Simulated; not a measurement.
**Mn3O: one candidate structure**

Aim: relax Mn3O from this start, Ni3Sn (D0_19) type (P6_3/mmc, No. 194), and see where it ends.

Program: an electronic-structure code. Level of theory: DFT PBE, scalar-relativistic, plane waves, PAW. These are calculated values, not measurements.

## 1. The starting structure

It takes space group P6_3/mmc (No. 194, hexagonal). The conventional cell has a = 5.143 Å, b = 5.143 Å, c = 4.128 Å, α = 90.00°, β = 90.00°, γ = 120.00°. Mn (site symmetry mm2) has 4 O at 2.54 to 2.57 Å and 8 Mn at 2.54 to 2.58 Å as nearest neighbours. O (site symmetry -6m2) has 12 Mn at 2.54 to 2.57 Å as nearest neighbours.

As a file:

```
CELL_PARAMETERS angstrom
5.14339 0.00000 0.00000
-2.57169 4.45430 0.00000
0.00000 0.00000 4.12836
ATOMIC_POSITIONS crystal
Mn 0.83300 0.66600 0.25000
Mn 0.16700 0.83300 0.75000
Mn 0.33400 0.16700 0.25000
Mn 0.16700 0.33400 0.75000
Mn 0.83300 0.16700 0.25000
Mn 0.66600 0.83300 0.75000
O 0.33333 0.66667 0.25000
O 0.66667 0.33333 0.75000
```

## 2. Quick check of gap, pressure and forces

File input.yaml:

```yaml
crystal:
  lattice:
    - [5.1433866016, 0.0, 0.0]
    - [-2.5716933008, 4.4543034585, 0.0]
    - [0.0, 0.0, 4.1283613328]
  atoms:
    - { symbol: Mn, position: [0.833, 0.666, 0.25], spin: 4.0 }
    - { symbol: Mn, position: [0.167, 0.833, 0.75], spin: 4.0 }
    - { symbol: Mn, position: [0.334, 0.167, 0.25], spin: 4.0 }
    - { symbol: Mn, position: [0.167, 0.334, 0.75], spin: 4.0 }
    - { symbol: Mn, position: [0.833, 0.167, 0.25], spin: 4.0 }
    - { symbol: Mn, position: [0.666, 0.833, 0.75], spin: 4.0 }
    - { symbol: O, position: [0.3333333333, 0.6666666667, 0.25] }
    - { symbol: O, position: [0.6666666667, 0.3333333333, 0.75] }
basis:
  ecutwfc: 420
kpoints:
  mp_grid: { grid: [6, 6, 4] }
hamiltonian:
  xc: pbe
scf:
  occupations: { method: gaussian, width: 0.1 }
  lower_state_search: "off"
output:
  forces: true
  stress: true
  eigenvalues: true
  populations: true
magnetization:
  spin_polarized: true
```

Launch:

```console
dft run input.yaml --threads 1 --pin off --max-ram 2560MiB --backend cpu --events-out ev --progress --plain --runs-dir out
```

Log (excerpt; [...] marks lines left out):

```text
Warning: RAYON_NUM_THREADS=1 ignored (pool sized by the plan → 1); use --threads N
[...]
Pseudopotentials: kind: paw
Pseudopotential: Mn, paw, valence charge 15, recommended cutoff 420 eV (normal), Mn.paw
Pseudopotential: O, paw, valence charge 6, recommended cutoff 420 eV (normal), O.paw
Functional definition: PBE
[...]
Crystal: 8 atoms, lattice volume = 94.582 Å³
Basis set: ecut = 420 eV, 1843 PW (Γ), exchange–correlation on 72×72×60 points (8 copies of the dense FFT grid, shifted against one another)
Bands: 76, of which v1, the nominal top of the filled ones, is band 51 counted from 1 (50 counted from 0)
Symmetry: 24 space group operations
Space group: P63/mmc (ITA 194), of the structure as read, at distance tolerance 4.6e-5 Å
[...]
  atom   6  Mn     0.49839397     0.28774789     0.00000000
  atom   7  O     -0.00000000    -0.00000000     0.00000000
  atom   8  O     -0.00000000     0.00000000     0.00000000
[...]
--- Stress (GPa, compression-positive) ---
      -13.913647      -0.000000       0.000000
       -0.000000     -13.913647       0.000000
        0.000000       0.000000     -21.143639
  P = ⅓ Tr σ = -16.3236 GPa (-163.236 kbar)
--- Band table (eV; the first three rows and the last of 42) ---
[...]
--- Löwdin populations: 8 sites ---
  site symbol       q [e]    m [muB]
     0     Mn     14.5979     1.8285
     1     Mn     14.5979     1.8285
     2     Mn     14.5979     1.8285
     3     Mn     14.5979     1.8285
     4     Mn     14.5979     1.8285
     5     Mn     14.5979     1.8285
     6      O      6.8136     0.0604
     7      O      6.8136     0.0604
  spilling = 0.007701 (of n_electrons = 102.000000)
```

Wall time 94 s (1 thread of Arm Neoverse N1, shared host); peak memory 0.52 GiB.

By site:

| atom | moment in the atom's sphere (μB) | Löwdin electrons |
| --- | --- | --- |
| Mn1 | 1.75 | 14.60 |
| Mn2 | 1.75 | 14.60 |
| Mn3 | 1.75 | 14.60 |
| Mn4 | 1.75 | 14.60 |
| Mn5 | 1.75 | 14.60 |
| Mn6 | 1.75 | 14.60 |
| O7 | 0.07 | 6.81 |
| O8 | 0.07 | 6.81 |

The Löwdin counts miss 0.79 of the 102 electrons, which the atomic orbitals do not span, so they are no charges.

From the probe: pressure -16.3 GPa, largest force 0.58 eV/Å, gap on this mesh none (metal). Stress or forces are large, so a loose relaxation on a coarse mesh comes first.

[end of part 1 of 4]
